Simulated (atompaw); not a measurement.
# Pseudopotential generation for Se: PAW (atompaw), PBE

Aim: build the potential from the settings below, then test how well it stands in for the atom: scattering, ghost states and the plane-wave cutoff that it needs.

The numbers are computed with atompaw 4.2.0.5 (PBE, scalar-relativistic, spin-unpolarised reference atom).

### Step 1. The design

The settings as typed:

- element: selenium (Se, Z = 34)
- type: PAW
- frozen core: [Ar] 3d10
- valence charge: 6
- reference configuration: 4s1.75 4p4.25
- partial waves: 4s (bound): rc 1.75 bohr; 4s channel at -0.3 Ry: rc 1.75 bohr; 4p (bound): rc 1.75 bohr; 4p channel at 0.75 Ry: rc 1.65 bohr; 4d channel at 0.05 Ry: rc 1.65 bohr; 4d channel at 1.05 Ry: rc 1.65 bohr
- local potential: troulliermartins scheme with l = 3 at -0.5 Ry, radius 1.50 bohr
- core correction: smooth core density matched at 1.25 bohr
- augmentation charge: gaussian compensation charge, radius 1.65 bohr; PAW radius 1.75 bohr; waves and projectors: custom polynom vanderbiltortho

The nodes and maxima of the atom's own shells, from an earlier all-electron run, set the scale for the radii.

All-electron outer shells of the reference configuration (PBE, scalar-relativistic, ld1.x):

```
shell  level (eV)  outermost node (bohr)  outermost maximum (bohr)
   3p     -153.39                   0.21                      0.50
   3d      -53.53                      –                      0.45
   4s      -17.50                   0.70                      1.51
   4p       -6.67                   0.74                      1.80
```

### Step 2. The generation run

Input file Se.input:

```
Se 34
GGA-PBE scalarrelativistic loggrid 1500 logderivrange -3 5 201
4 4 3 0 0 0
4 0 1.75
4 1 4.25
0 0 0
c
c
c
v
c
c
v
c
2
1.75 1.65 1.50 1.25
y
-0.3
n
y
0.75
n
y
0.05
y
1.05
n
custom polynom vanderbiltortho gaussian
3 -0.5 troulliermartins
1.75
1.75
1.75
1.65
1.65
1.65
PWSCFOUT
UPFDX 0.0125d0 UPFXMIN -7.d0 UPFZMESH 34.d0
END
```

Command:

```
$ atompaw < Se.input > Se.log
```

Output in the file Se (summary file):

```text
 Completed calculations for Se (AE)

 Exchange-correlation type: GGA, Perdew-Burke-Ernzerhof

 Radial integration grid is logarithmic 
 r0 =   2.4881001E-04 h =   8.4595402E-03   n =      1500 rmax =   8.0000000E+01

 Scalar relativistic calculation

 AEatom converged in  42 iterations
   nz     =  34.00
   delta  =       7.532158149455E-17

 All Electron Orbital energies:         
  n  l      occupancy      energy
  1  0      2.0000000E+00 -9.1914190E+02
  2  0      2.0000000E+00 -1.1815710E+02
  3  0      2.0000000E+00 -1.5723514E+01
  4  0      1.7500000E+00 -1.2861956E+00
  2  1      6.0000000E+00 -1.0392874E+02
  3  1      6.0000000E+00 -1.1274267E+01
  4  1      4.2500000E+00 -4.9019414E-01
  3  2      1.0000000E+01 -3.9343899E+00

 Total energy
   Total                    :    -4859.72853321470393

 ---
 Completed calculations for Se (SC)

 Exchange-correlation type: GGA, Perdew-Burke-Ernzerhof

 Radial integration grid is logarithmic 
 r0 =   2.4881001E-04 h =   8.4595402E-03   n =      1500 rmax =   8.0000000E+01

 Scalar relativistic calculation

 SCatom converged in   2 iterations
   nz     =  34.00
   delta  =       6.339879759106E-17

 Valence Electron Orbital energies:         
  n  l      occupancy      energy
   4  0      1.7500000E+00 -1.2861956E+00
   4  1      4.2500000E+00 -4.9019414E-01

 Total energy
   Total                    :    -4859.72853321558978
   Valence                  :     -188.87488618418661

 PAW parameters: 
       lmax =            2
         rc =    1.7623285095318639     
        irc =         1049
   rc_shape =    1.6609845969866364     
    rc_vloc =    1.5006225717043209     
    rc_core =    1.2563334165551387     
   Vloc: Norm-conserving Troullier-Martins with l= 3;e=  -5.0000E-01
   Projector type: polynomial pseudization + Vanderbilt ortho.
   Gaussian compensation charge shape with gausstol =   1.0000E-04

 Number of basis functions     6
 No.   n  nodes  l      Energy         Cp coeff         Occ
  1    4    3    0   -0.1286196E+01  0.3124873E+03  0.1750000E+01
  2  999    4    0   -0.3000000E+00  0.8092437E+02  0.0000000E+00
  3    4    2    1   -0.4901941E+00  0.2665547E+03  0.4250000E+01
  4  999    3    1    0.7500000E+00  0.6494732E+02  0.0000000E+00
  5  999    1    2    0.5000000E-01  0.3976718E+03  0.0000000E+00
  6  999    2    2    0.1050000E+01  0.2696102E+03  0.0000000E+00

 Eigenvalues of overlap operator (in the basis of projectors):
    1        2.65108839E-02
    2        8.51749325E-01
    3        5.25946483E+00
    4        1.89645448E+03
    5        3.22004856E+03
    6        9.35794645E+04

 Orbital leakage outside PAW augmentation regions
   orb  is_core?  %out_of_sphere
   1 0    T           0.00
   2 0    T           0.00
   3 0    T           0.02
   4 0    F          46.26
   2 1    T           0.00
   3 1    T           0.06
   4 1    F          68.11
   3 2    T           0.65

 Summary of PAW energies
   Total valence energy     :   -188.87499044364168
   Smooth energy            :     40.41491703879004
   One center               :   -229.28990748243172
   Smooth kinetic           :      6.23075276079212
   Vloc energy              :     -0.89231400498191
   Smooth exch-corr         :    -11.37833212830195
   One-center xc            :   -164.19485774281722
```

Run time: 8.6 s. Hardware: 1 thread of AMD EPYC 7R43, shared host.

All-electron and pseudo partial waves u(r) = r·R(r), from the program's wave files:

```csv
r (bohr),4s AE,4s PS,4p AE,4p PS
0.067,0.0606,0.0404,0.1604,0.0023
0.135,0.2505,0.0817,0.1630,0.0094
0.202,0.1062,0.1231,0.0160,0.0210
0.269,-0.1314,0.1655,-0.1465,0.0370
0.337,-0.3162,0.2098,-0.2610,0.0577
0.404,-0.3985,0.2548,-0.3096,0.0823
0.471,-0.3893,0.3010,-0.3027,0.1108
0.538,-0.3136,0.3484,-0.2551,0.1429
0.606,-0.1951,0.3975,-0.1801,0.1788
0.673,-0.0582,0.4465,-0.0918,0.2169
0.740,0.0836,0.4954,0.0025,0.2574
0.808,0.2224,0.5446,0.0982,0.3003
0.875,0.3482,0.5918,0.1886,0.3436
0.942,0.4595,0.6369,0.2728,0.3873
1.010,0.5565,0.6798,0.3505,0.4314
1.077,0.6360,0.7184,0.4188,0.4738
1.144,0.7003,0.7526,0.4788,0.5143
1.212,0.7511,0.7821,0.5316,0.5530
1.279,0.7883,0.8054,0.5757,0.5878
1.346,0.8141,0.8228,0.6127,0.6189
1.413,0.8300,0.8337,0.6430,0.6458
1.481,0.8371,0.8384,0.6674,0.6685
1.548,0.8365,0.8369,0.6859,0.6861
1.615,0.8296,0.8297,0.6992,0.6992
1.683,0.8172,0.8172,0.7080,0.7080
1.750,0.8006,0.8006,0.7127,0.7127
```

### Step 3. Scattering by logarithmic derivatives

Taken from the files of the generation run. The phase is arctan(r·u′/u) with u = r·R, unwrapped, with energies in Ry. A pole is an energy at which the radial function vanishes at the test radius. The pseudo phase is shifted by a multiple of π to meet the all-electron one at the reference energy. Levels narrower than the energy grid can be missing from the poles. The last column is the largest difference on the grid between −1 and +1 Ry.

| channel | radius (bohr) | reference (Ry) | poles AE | poles PS | window around the reference with phases within 0.05 rad (Ry) | largest difference near zero (rad) |
| --- | --- | --- | --- | --- | --- | --- |
| s | 1.76 | -1.29 | 2.43 | 2.43 | the whole range | 0.000 |
| p | 1.76 | -0.49 | 4.27 | 4.24 | the whole range | 0.000 |
| d | 1.76 | 0.05 | none | none | above -3.0 | 0.000 |

Phases (rad) along the scan:

```csv
E (Ry),d AE,d PS,p AE,p PS
-3.00,1.326,1.382,1.131,1.130
-2.52,1.291,1.302,1.067,1.066
-2.04,1.259,1.263,0.974,0.974
-1.56,1.225,1.227,0.831,0.831
-1.08,1.186,1.186,0.594,0.594
-0.60,1.136,1.136,0.194,0.194
-0.12,1.070,1.070,-0.343,-0.343
0.36,0.977,0.977,-0.792,-0.792
0.84,0.838,0.838,-1.067,-1.067
1.32,0.615,0.615,-1.231,-1.231
1.80,0.253,0.253,-1.336,-1.336
2.28,-0.242,-0.240,-1.409,-1.409
2.76,-0.691,-0.687,-1.462,-1.462
3.24,-0.986,-0.980,-1.504,-1.504
3.72,-1.166,-1.159,-1.538,-1.539
4.20,-1.282,-1.275,-1.567,-1.568
4.68,-1.362,-1.354,-1.592,-1.595
```

### Step 4. Cutoff and ghost test in a Bessel basis

A separate test, outside the generator: the pseudo-atom's Hamiltonian at the reference potential is diagonalised in spherical Bessel functions j_l(qr) that vanish at 20 bohr, with q² up to the cutoff.

All-electron valence levels (Ry): 4s -1.2862, 4p -0.4902. The lowest levels of each channel (Ry) by cutoff; the last column sums, over occupied levels, occupation times the distance from the level at 400 Ry. A positive value at high cutoff is not a bound level.

```csv
cutoff (Ry),s #1,s #2,p #1,d #1,f #1,Σ f·Δε (mRy)
8,-1.2822,-0.0352,-0.4859,0.0662,0.1157,25.2
12,-1.2850,-0.0353,-0.4871,0.0661,0.1157,15.4
15,-1.2856,-0.0353,-0.4882,0.0661,0.1157,9.5
18,-1.2857,-0.0353,-0.4891,0.0661,0.1157,5.3
21,-12.7022,-1.2858,-0.4897,0.0651,0.1157,2.7
30,-62.6253,-1.2860,-0.4902,-2.4668,0.1157,0.5
40,-84.4955,-1.2862,-0.4902,-3.1613,0.1157,0.2
400,-91.6881,-1.2862,-0.4902,-3.2953,0.1157,0.0
```

The sum stays within 10 mRy from 15 Ry and within 1 mRy from 30 Ry. The sum leaves out empty levels, which can need more. Ghost test: ghost states, bound below the all-electron valence or empty levels of the same l: s at -1247.5 eV, d at -44.8 eV.

### Step 5. What came out

```
                                                quantity                             value
               cutoffs for 10 and 1 mRy, occupied levels                   15 Ry and 30 Ry
                                            bound ghosts  s at -1247.48 eV, d at -44.83 eV
largest phase difference near zero energy, channels read                         0.000 rad
         lowest eigenvalue of the overlap (Bessel basis)                         0.018 (s)
        share of valence orbitals outside the PAW sphere                  4s 46 %, 4p 68 %
                                                UPF file                           written
```

What this shows: A bound ghost (s, d) makes it unfit for use: electrons can fall into a state that the atom doesn't have. By its cutoff, 15 Ry for the looser tolerance, it is soft on the atom. The slowest occupied level is 4p: taken alone it needs 21 Ry to come within 1 mRy, against 15 Ry for 4s. Near zero energy the phases of the channels with partial waves agree within 0.001 rad. These are tests on the free atom; a crystal test is still owed.
